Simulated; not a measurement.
# Pt4Se8 sheet: levels of theory

The task, for Pt4Se8 sheet: compare levels of theory; the runs are relaxing cell and atoms and single point.

Method: DFT PBE+D3(BJ), scalar-relativistic, plane waves, PAW, and further levels as typed in the inputs.

1 further run of the same task is left out (it didn't finish).

### Step 1. The starting structure

The structure is trigonal, space group P-3m1 (No. 164). The conventional cell has a = 3.727 Å, b = 3.727 Å, c = 35.790 Å, α = 90.00°, β = 90.00°, γ = 120.00°. Se (site symmetry 3m) is surrounded by 3 Pt at 2.51 Å. Pt (site symmetry 3m) is surrounded by 6 Se at 2.51 Å.

Structure file:

```xyz
12
Lattice="3.7270 0.0000 0.0000 -1.8635 3.2277 0.0000 0.0000 0.0000 35.7900" Properties=species:S:1:pos:R:3 pbc="T T T"
Se    1.8635    1.0759    9.0000
Pt    0.0000    0.0000   10.2900
Se    0.0000    2.1518   11.5800
Se    1.8635    1.0759   14.0700
Pt    0.0000    0.0000   15.3600
Se    0.0000    2.1518   16.6500
Se    1.8635    1.0759   19.1400
Pt    0.0000    0.0000   20.4300
Se    0.0000    2.1518   21.7200
Se    1.8635    1.0759   24.2100
Pt    0.0000    0.0000   25.5000
Se    0.0000    2.1518   26.7900
```

### Step 2. Relaxing cell and atoms: Pt4Se8 sheet, no spin

File input.yaml:

```yaml
crystal:
  lattice:
    - [3.727, 0.0, 0.0]
    - [-1.8635, 3.2276766799, 0.0]
    - [0.0, 0.0, 35.79]
  atoms:
    - { symbol: Se, position: [0.6666666667, 0.3333333333, 0.2514668902] }
    - { symbol: Pt, position: [0.0, 0.0, 0.2875104778] }
    - { symbol: Se, position: [0.3333333333, 0.6666666667, 0.3235540654] }
    - { symbol: Se, position: [0.6666666667, 0.3333333333, 0.3931265717] }
    - { symbol: Pt, position: [0.0, 0.0, 0.4291701593] }
    - { symbol: Se, position: [0.3333333333, 0.6666666667, 0.4652137469] }
    - { symbol: Se, position: [0.6666666667, 0.3333333333, 0.5347862531] }
    - { symbol: Pt, position: [0.0, 0.0, 0.5708298407] }
    - { symbol: Se, position: [0.3333333333, 0.6666666667, 0.6068734283] }
    - { symbol: Se, position: [0.6666666667, 0.3333333333, 0.6764459346] }
    - { symbol: Pt, position: [0.0, 0.0, 0.7124895222] }
    - { symbol: Se, position: [0.3333333333, 0.6666666667, 0.7485331098] }
  periodic: [true, true, false]
scf:
  occupations: { method: gaussian, width: 0.02 }
  n_extra_bands: 6
output:
  forces: true
  stress: true
  write_density: true
  write_potential: true
  elf: true
  volumetric_format: npy
kpoints:
  mp_grid: { grid: [12, 12, 1] }
hamiltonian:
  xc: pbe
  dispersion: d3bj
relax:
  f_tol: 0.01
  max_steps: 100
  cell: { stress_2d_tol: 0.03 }
```

On the command line:

```console
$ dft run input.yaml --threads 8 --pin off --max-ram 24576MiB --backend cpu --events-out ev --progress --plain --runs-dir out
```

What it wrote:

```text
Warning: crystal.periodic: the lattice vector that does not repeat stood 0.000° off the slab's normal, 35.790 Å along it as the deck builds it. The run solves the slab on a vector along the normal, 59.380 Å long, with every atom where it was (on the deck's vector they left 18.00 Å outside them, and the widest stretch free of ions among them is 2.49 Å). A fractional position that the run reports is one of the run's cell, which starts as this one, and not of the deck's: it goes into a deck with that cell's vectors. The slab on that cell runs as it stands in a deck that lists each atom with its symbol and moment, types crystal.periodic and leaves out crystal.checkpoint, crystal.saddle_side, crystal.structure_sha256, crystal.space_group, crystal.setting, crystal.reduce_to_primitive, crystal.supercell, crystal.defects and each atom's wyckoff. Where those keys changed the vectors of the plane, lay the indices of each lattice_plane and lattice_line anew on these rows. Along the normal they count this vector already. An outside_sphere can name other atoms there (type this run's as sites). In the order of the run's atom list the slab is: crystal.lattice: [[3.727, 0.0, 0.0], [-1.8635, 3.2276766799, 0.0], [0.0, -0.0, 59.379999998968]]; position: [0.6666666666999999, 0.3333333333, 0.15156618390728216]; position: [0.0, 0.0, 0.17329067027013864]; position: [0.3333333333, 0.6666666667, 0.19501515663299515]; position: [0.6666666666999999, 0.3333333333, 0.2369484675208408]; position: [0.0, 0.0, 0.2586729538836973]; position: [0.3333333333, 0.6666666667, 0.28039744024655383]; position: [0.6666666666999999, 0.3333333333, 0.32233075107412673]; position: [0.0, 0.0, 0.34405523743698313]; position: [0.3333333333, 0.6666666667, 0.36577972379983964]; position: [0.6666666666999999, 0.3333333333, 0.40771303468768527]; position: [0.0, 0.0, 0.4294375210505418]; position: [0.3333333333, 0.6666666667, 0.4511620074133983];
Warning: RAYON_NUM_THREADS=8 ignored (pool sized by the plan → 8); use --threads N
crystal.periodic: the lattice vector that does not repeat stood 0.000° off the slab's normal, 35.790 Å along it as the deck builds it. The run solves the slab on a vector along the normal, 59.380 Å long, with every atom where it was (on the deck's vector they left 18.00 Å outside them, and the widest stretch free of ions among them is 2.49 Å). A fractional position that the run reports is one of the run's cell, which starts as this one, and not of the deck's: it goes into a deck with that cell's vectors. The slab on that cell runs as it stands in a deck that lists each atom with its symbol and moment, types crystal.periodic and leaves out crystal.checkpoint, crystal.saddle_side, crystal.structure_sha256, crystal.space_group, crystal.setting, crystal.reduce_to_primitive, crystal.supercell, crystal.defects and each atom's wyckoff. Where those keys changed the vectors of the plane, lay the indices of each lattice_plane and lattice_line anew on these rows. Along the normal they count this vector already. An outside_sphere can name other atoms there (type this run's as sites). In the order of the run's atom list the slab is: crystal.lattice: [[3.727, 0.0, 0.0], [-1.8635, 3.2276766799, 0.0], [0.0, -0.0, 59.379999998968]]; position: [0.6666666666999999, 0.3333333333, 0.15156618390728216]; position: [0.0, 0.0, 0.17329067027013864]; position: [0.3333333333, 0.6666666667, 0.19501515663299515]; position: [0.6666666666999999, 0.3333333333, 0.2369484675208408]; position: [0.0, 0.0, 0.2586729538836973]; position: [0.3333333333, 0.6666666667, 0.28039744024655383]; position: [0.6666666666999999, 0.3333333333, 0.32233075107412673]; position: [0.0, 0.0, 0.34405523743698313]; position: [0.3333333333, 0.6666666667, 0.36577972379983964]; position: [0.6666666666999999, 0.3333333333, 0.40771303468768527]; position: [0.0, 0.0, 0.4294375210505418]; position: [0.3333333333, 0.6666666667, 0.4511620074133983];
scf.n_extra_bands = 6 over 100 filled bands (N_el = 200.0): the run solves 106 bands
Engine: dft, x86_64-unknown-linux-gnu
Pseudopotentials: kind: paw
Pseudopotential: Se, paw, valence charge 16, recommended cutoff 420 eV (normal), Se.paw
Pseudopotential: Pt, paw, valence charge 18, recommended cutoff 420 eV (normal), Pt.paw
Functional definition: PBE
  parameter kappa = 0.804
  parameter beta = 0.06672455060314922
  exchange = pbe_x(kappa = kappa, mu = beta*pi^2/3)
  correlation = pbe_c(beta = beta)
Crystal: 12 atoms, lattice volume = 714.315 Å³
Basis set: ecut = 420 eV, 14047 PW (Γ), exchange–correlation on 50×50×800 points (8 copies of the dense FFT grid, shifted against one another)
Bands: 106, of which v1, the nominal top of the filled ones, is band 100 counted from 1 (99 counted from 0)
Symmetry: 12 space group operations
Space group: P-3m1 (ITA 164), of the structure as read, at distance tolerance 8.9e-5 Å
k-points: 19 of 144
Non-local potential: Se, projectors of the file, l = 0: 2, l = 1: 2, l = 2: 3, l = 3: 1
Non-local potential: Pt, projectors of the file, l = 0: 3, l = 1: 2, l = 2: 2, l = 3: 1
PAW form: soft (Blöchl's): semilocal exchange-correlation on the pseudo side does not see the compensation charge
PAW one-centre angular grid: Se, 590 points (default); XC on 64 Gauss nodes
PAW one-centre angular grid: Pt, 590 points (default); XC on 64 Gauss nodes
Initial density: superposition of atomic densities (neutral atoms: chi_scale 0, normalization atom), corrected by the library's trained network
Initial wavefunctions: pseudopotential atomic-orbital guess
Functional: x = pbe(κ = 0.804, μ = 0.2195149727645171), c = pbe(β = 0.06672455060314922)
SCF iter   1: F=—  HF=-93854.333561 eV  |F-HF|=—  |Δ(HF+E_count)|=         —  Δρ=2.22e-3  dr2=3.90e-2  ethr=1.77e-3  ⟨swp⟩=10.7  Hψ=11002  notcnv=0
preconditioner: auto → LDOS  [insulator: Δε(μ)=0.028 eV  Ē_g=6.841 eV  σ=0.020 eV  W_gap=0.65  n_scr=154 (ndim 8)  ℏωp=13.0 eV  f_vac=0.649  D(μ)=2.93/eV (n_scr^D=16)  ε∞_Penn≈4.6  β→1.0]
SCF iter   2: F=—  HF=-93854.312918 eV  |F-HF|=—  |Δ(HF+E_count)|=   2.06e-2  Δρ=1.67e-3  dr2=4.72e-2  ethr=1.95e-5  ⟨swp⟩=4.0  Hψ=5986  notcnv=0  defer=25
SCF iter   3: F=—  HF=-93854.307382 eV  |F-HF|=—  |Δ(HF+E_count)|=   5.54e-3  Δρ=4.24e-4  dr2=7.67e-3  ethr=1.95e-5  ⟨swp⟩=2.9  Hψ=3344  notcnv=0  defer=25
SCF iter   4: F=—  HF=-93854.306663 eV  |F-HF|=—  |Δ(HF+E_count)|=   7.19e-4  Δρ=1.09e-4  dr2=9.85e-5  ethr=3.83e-6  ⟨swp⟩=2.9  Hψ=3217  notcnv=0  defer=25
SCF iter   5: F=—  HF=-93854.306492 eV  |F-HF|=—  |Δ(HF+E_count)|=   1.71e-4  Δρ=2.54e-5  dr2=1.35e-5  ethr=4.93e-8  ⟨swp⟩=3.9  Hψ=4170  notcnv=0  defer=25
SCF iter   6: F=—  HF=-93854.306495 eV  |F-HF|=—  |Δ(HF+E_count)|=   3.02e-6  Δρ=6.75e-6  dr2=1.79e-6  ethr=6.76e-9  ⟨swp⟩=3.0  Hψ=3637  notcnv=0  defer=25
SCF iter   7: F=—  HF=-93854.306495 eV  |F-HF|=—  |Δ(HF+E_count)|=   3.59e-7  Δρ=3.32e-6  dr2=9.03e-7  ethr=8.97e-10  ⟨swp⟩=3.2  Hψ=3664  notcnv=0  defer=25
SCF iter   8: F=—  HF=-93854.306495 eV  |F-HF|=—  |Δ(HF+E_count)|=   2.20e-8  Δρ=1.43e-6  dr2=1.01e-7  ethr=5.00e-11  ⟨swp⟩=12.4  Hψ=19908  notcnv=0
SCF iter   9: F=-93854.306495 eV  HF=-93854.306495 eV  |F-HF|=1.24e-8  |Δ(HF+E_count)|=   5.43e-9  Δρ=6.55e-7  dr2=1.59e-8  ethr=5.00e-11  ⟨swp⟩=11.3  Hψ=15914  notcnv=0
SCF 1 converged in 9 iterations: F = -93854.306495 eV  dr2 = 1.59e-8
relax step   1: F+E_penalty+E_count = -93854.30649544 eV  Δ(F+E_penalty+E_count) = +0.000e0 eV  max|allowed force component| = 3.583e-1 eV/Å  Δτ_max = 0.0000 Å  P = +3.824 N/m  Ω = 714.315 Å³  fix = [c, alpha, beta]  reactions: c +0.000 N/m  (9 SCF iters, dr2 threshold 1.00e-7 eV, accepted)
[... 16 lines left out ...]
relax step   2: F+E_penalty+E_count = -93854.33206518 eV  Δ(F+E_penalty+E_count) = -2.557e-2 eV  max|allowed force component| = 2.846e-1 eV/Å  Δτ_max = 0.1940 Å  P = -1.174 N/m  Ω = 717.840 Å³  energy of the carried Pulay correction = -2.457e-4 eV  fix = [c, alpha, beta]  reactions: c -0.000 N/m  (9 SCF iters, dr2 threshold 1.20e-6 eV, accepted)
[... 13 lines left out ...]
relax step   3: F+E_penalty+E_count = -93854.36071314 eV  Δ(F+E_penalty+E_count) = -2.865e-2 eV  max|allowed force component| = 4.914e-2 eV/Å  Δτ_max = 0.0600 Å  P = -0.309 N/m  Ω = 722.514 Å³  energy of the carried Pulay correction = -5.696e-4 eV  fix = [c, alpha, beta]  reactions: c -0.000 N/m  (7 SCF iters, dr2 threshold 1.20e-6 eV, accepted)
[... 14 lines left out ...]
relax step   4: F+E_penalty+E_count = -93854.36331034 eV  Δ(F+E_penalty+E_count) = -2.597e-3 eV  max|allowed force component| = 5.428e-3 eV/Å  Δτ_max = 0.0497 Å  P = +0.118 N/m  Ω = 723.221 Å³  energy of the carried Pulay correction = -6.184e-4 eV  fix = [c, alpha, beta]  reactions: c +0.000 N/m  (9 SCF iters, dr2 threshold 1.51e-7 eV, accepted)
[... 14 lines left out ...]
relax step   5: F+E_penalty+E_count = -93854.36378704 eV  Δ(F+E_penalty+E_count) = -4.767e-4 eV  max|allowed force component| = 4.157e-3 eV/Å  Δτ_max = 0.0407 Å  P = +0.026 N/m  Ω = 724.508 Å³  energy of the carried Pulay correction = -7.071e-4 eV  fix = [c, alpha, beta]  reactions: c +0.000 N/m  (10 SCF iters, dr2 threshold 4.53e-9 eV, accepted)
[... 15 lines left out ...]
relax step   6: F+E_penalty+E_count = -93854.36447440 eV  Δ(F+E_penalty+E_count) = -6.874e-4 eV  max|allowed force component| = 4.096e-3 eV/Å  Δτ_max = 0.0000 Å  P = +0.022 N/m  Ω = 724.508 Å³  fix = [c, alpha, beta]  reactions: c +0.000 N/m  stress off target by 2.21e-2 N/m on what of the cell is left free  SCF on the basis re-selected at this cell (its energy is not comparable with the rows above)  (10 SCF iters)
basis re-selected at this cell: Δ(F+E_penalty+E_count) = -6.874e-4 eV, ΔP = -0.004 N/m vs the last step (what re-selecting the basis moved, of the pressure what is left beyond the Pulay correction that the steps carried, after the strain that the cell walked since its last selection, with what the two solves' SCF thresholds leave and, on support functions, any second-order correction that the steps lacked; it is no measure of the basis error at this ecutwfc). The dense FFT grid was sized anew with the basis: this SCF ran on 27×27×400 points, the steps before it on 25×25×400, so part of this shift can come from that change (see relax.cell in the input reference). This SCF's stress stands 2.21e-2 N/m from its target on what of the cell is left free (relax.cell.stress_2d_tol is 3.00e-2 N/m) and its largest allowed force component is 4.10e-3 eV/Å (relax.f_tol is 1.00e-2 eV/Å): within both
WARN: The output density's exchange-correlation potential varies sharply where the density is thin. Do not read a vacuum level from v_tot or v_xc, or from such a field of the output density. On a cell that repeats whose density bears no net charge and no dipole along the vacuum's axis use v_es (v_loc + v_h of the components); under efield.dipole_correction with no amplitude use v_es + v_field, which holds any external_charges[].barrier, or the levels of the report's work_function block, which leave it out; under a non-zero efield.amplitude the vacuum is tilted and has no level; on a cell that repeats and bears such a dipole with no correction it is tilted too, and efield.dipole_correction with no amplitude gives each side of its ramp a level where efield: is served; in a cell that repeats whose density bears a net charge (total_charge, or a fill off its count) it is curved and has none; of a slab under crystal.periodic whose density bears no net charge use v_es, which has a level on each side, short of where the two are joined; of another it falls or rises all the way out and has none; of a slab beside external_charges read slab_vacuum_level instead, which it has where they leave it neutral. The grid or the basis barely resolves most such structure, and the values can differ between equally converged runs; as a rule a tighter scf.convergence.dr2_threshold does not remove it. Where the density itself ripples (under the LDA too) a higher basis.ecutwfc lessens it. The files hold the spikes' plane waves up to the density's cutoff. Files: v_tot_of_output_density and the like, and their columns of v_z.tsv (output.write_potential); v_xc_of_output_density and the like, and their columns of v_comp_z.tsv (output.write_potential_components). Measured: with its Gaussian average of σ = 0.25 Å subtracted twice, the exchange-correlation potential is over 0.1 eV at 2 of the grid points where the equally averaged density (valence and model cores) is under 1e-3 e/Å³, and 0.152 eV at the most among them, at an averaged density of 1.5e-9 e/Å³. See output.write_potential in the manual, Limitations
SCF converged after 10 iterations
Free energy (F): -93854.364474 eV
Harris-Foulkes:  -93854.364474 eV  (|F-HF|=3.46e-9)
Internal energy: -93854.362960 eV  (E = F + TS)
E sigma→0 (E₀):  -93854.363717 eV
Entropy (-TS):   -0.001514 eV (-0.126 meV/atom)
Fermi energy:    -4.655750 eV
--- Per-component energies (eV) ---
  E_band       = -7424.245895
  E_kinetic    = 3496.963868
  E_local      = -2523139.753909  (includes V_loc(G=0)·N_el)
  E_nonlocal   = -3961.074013
  E_hartree    = 1258796.252342
  E_xc         = -1881.855245
  E_vxc        = -1998.499058  (∫ρ·V_xc dr)
  E_paw        = -53112.194025  (= ΣΔE_a)
  E_vpaw       = 585.616225  (= ΣTr[D̂ρ^β])
  E_aug_tail   = -0.004020  (compensation charges beyond the density's cutoff)
  E_ewald      = 1225952.533109
  E_disp       = -5.231067  (pairwise vdW)
  E_smearing   = -0.001514  (= −TS)
  E_closure    = -0.000000  (closes the sum)
  Σ components = -93854.364474   (vs F -93854.364474, Δ=0.00e0)
--- Forces (eV/Å), atoms counted from 1 ---
  atom   1  Se    -0.00000000     0.00000000     0.00002866
  atom   2  Pt     0.00000000     0.00000000    -0.00384274
  atom   3  Se     0.00000000     0.00000000     0.00409561
  atom   4  Se     0.00000000    -0.00000000    -0.00209545
  atom   5  Pt     0.00000000    -0.00000000    -0.00135148
  atom   6  Se     0.00000000     0.00000000    -0.00166717
  atom   7  Se     0.00000000    -0.00000000     0.00166717
  atom   8  Pt     0.00000000     0.00000000     0.00135148
  atom   9  Se     0.00000000     0.00000000     0.00209545
  atom  10  Se     0.00000000    -0.00000000    -0.00409561
  atom  11  Pt     0.00000000    -0.00000000     0.00384274
  atom  12  Se     0.00000000     0.00000000    -0.00002866
  max |Σ_I F_I| component: 1.04e-17 eV/Å
--- 2D stress c σ (N/m, compression-positive) ---
        0.022123      -0.000000       0.000000
       -0.000000       0.022123       0.000000
        0.000000       0.000000       0.000000
  P = ½ c Tr σ = 0.0221 N/m
--- Band table (eV; the first three rows and the last of 19) ---
  k-point 0: bands = ["-104.1741", "-104.1741", "-104.1334", "-104.1334", "-58.4162", "-58.4162", "-58.4162", "-58.4162", "-58.3697", "-58.3697", "-58.3697", "-58.3697", "-58.3396", "-58.3396", "-58.2911", "-58.2911", "-53.3379", "-53.3379", "-53.3371", "-53.3371", "-53.3302", "-53.3302", "-53.3279", "-53.3279", "-53.3256", "-53.3247", "-53.3233", "-53.3233", "-53.3233", "-53.3233", "-53.3135", "-53.3135", "-53.3134", "-53.3134", "-53.3088", "-53.3088", "-53.3028", "-53.3028", "-53.3028", "-53.3028", "-53.2895", "-53.2895", "-53.2895", "-53.2895", "-53.2837", "-53.2837", "-53.0605", "-53.0605", "-53.0605", "-53.0605", "-53.0263", "-53.0263", "-53.0263", "-53.0263", "-53.0134", "-53.0134", "-20.3840", "-20.1486", "-19.8454", "-19.5916", "-18.6880", "-18.2044", "-17.7948", "-17.5202", "-11.7576", "-11.2327", "-11.0136", "-11.0136", "-10.9681", "-10.9681", "-10.8623", "-10.8623", "-10.8605", "-10.8605", "-10.5962", "-10.0634", "-8.6616", "-8.6616", "-8.6375", "-8.6375", "-8.5664", "-8.5664", "-8.5656", "-8.5656", "-7.5297", "-7.3394", "-7.3119", "-6.8543", "-6.8373", "-6.3638", "-6.3638", "-6.1260", "-6.1260", "-6.0464", "-5.8787", "-5.8787", "-5.7704", "-5.7704", "-5.2241", "-4.4297", "-3.5011", "-3.5011", "-3.1289", "-3.1289", "-2.7709", "-2.7709"]
[... 3 lines left out ...]
  the weakly bound empty levels are not read free of the cell's end (no_gap_told)
--- Relaxed structure (5 steps of the walk, 5 accepted, 1 SCFs on fresh bases) ---
  F+E_penalty+E_count = -93854.36447440 eV   max|allowed force component| = 4.096e-3 eV/Å   (the final SCF, on the basis selected at the relaxed cell)
  cell:  # Å, volume = 724.5076 Å³
    - [3.753496976357563, 0.0, -1.2590232216237722e-127]
    - [-1.8767484881787815, 3.250623734553728, -5.463953419083158e-127]
    - [-2.0059243063797583e-126, -1.1210229194326599e-125, 59.379999998968]
  atoms:
    - { symbol: Se, position: [0.6666666666666666, 0.33333333333333337, 0.15611030187389927] }
    - { symbol: Pt, position: [-2.77618149789331e-34, -7.533240767047599e-34, 0.17820006528876142] }
    - { symbol: Se, position: [0.3333333333333333, 0.6666666666666667, 0.19971968299130835] }
    - { symbol: Se, position: [0.6666666666666666, 0.33333333333333337, 0.23869247956799794] }
    - { symbol: Pt, position: [-6.018975140903119e-34, -1.6085830944817804e-33, 0.26040774153704493] }
    - { symbol: Se, position: [0.3333333333333333, 0.6666666666666667, 0.2821175125610169] }
    - { symbol: Se, position: [0.6666666666666666, 0.33333333333333337, 0.32061067875966365] }
    - { symbol: Pt, position: [-6.540440141758159e-34, 6.986272790562291e-34, 0.34232044978363557] }
    - { symbol: Se, position: [0.3333333333333333, 0.6666666666666667, 0.36403571175268257] }
    - { symbol: Se, position: [0.6666666666666666, 0.33333333333333337, 0.40300850832937196] }
    - { symbol: Pt, position: [1.4951825764741769e-33, 8.975247250508852e-34, 0.42452812603191903] }
    - { symbol: Se, position: [0.3333333333333333, 0.6666666666666667, 0.4466178894467812] }
```

Run time: 57 s. Hardware: 8 threads of Intel Xeon 6975P-C (Granite Rapids), shared host; peak memory 3.8 GiB.

Relaxation path:

```
step  energy from step 1 (eV/cell)  largest force component (eV/Å)  pressure (GPa)  volume (Å³)
   1                        0.0000                          0.3583             n/a       714.31
   2                       -0.0256                          0.2846             n/a       717.84
   3                       -0.0542                          0.0491             n/a       722.51
   4                       -0.0568                          0.0054             n/a       723.22
   5                       -0.0573                          0.0042             n/a       724.51
   6                       -0.0580                          0.0041             n/a       724.51
```

Step 1 is the start. Step 6 repeats the geometry before it on a plane-wave basis chosen anew for that cell, so its energy need not be comparable with the rows above.

|  | before | after | change |
| --- | --- | --- | --- |
| a (Å) | 3.727 | 3.753 | +0.7 % |
| b (Å) | 3.727 | 3.753 | +0.7 % |
| shortest distance (Å) | 2.509 | 2.516 | +0.3 % |
| space group (0.01 Å) | P-3m1 | P-3m1 | same |

The run keeps the 12 symmetry operations of the start, so it could not have lowered the symmetry.

Density in a lattice plane of the grid's cell (edges 3.75 and 59.38 Å, at 0.000 of the third edge), which holds Pt.

Ten even steps from '0' (0.00 e/Å³) to '9' (8.04 e/Å³):
```
000000
000000
000000
000000
000000
000000
000000
000000
000000
000000
000000
000000
930003
000000
610001
000000
000000
000000
000000
000000
```
Columns run along the first of these edges and rows up along the second, over one cell in 6 and 20 even steps from the bottom left corner. Atoms in the plane (fractional): Pt at (1.00, 0.18), Pt at (1.00, 0.26), Pt at (1.00, 0.34), Pt at (0.00, 0.42).

ELF in the same plane.

Ten even steps from '0' (0.00) to '9' (0.69):
```
000000
000000
000000
000000
000000
000000
000000
000000
000000
000000
337973
337873
964446
001210
955555
437873
227972
000000
000000
000000
```
Columns run along the first of these edges and rows up along the second, over one cell in 6 and 20 even steps from the bottom left corner. Atoms in the plane (fractional): Pt at (1.00, 0.18), Pt at (1.00, 0.26), Pt at (1.00, 0.34), Pt at (0.00, 0.42).

Both are smooth fields of the valence electrons: close to the nuclei they are not physical.

Outside the cores ELF peaks at 0.89 beside Se, off the lines to its neighbours, 0.9 Å from Se; 0.80 on the Se–Pt line, 0.8 Å from Se.

[end of part 1 of 2]
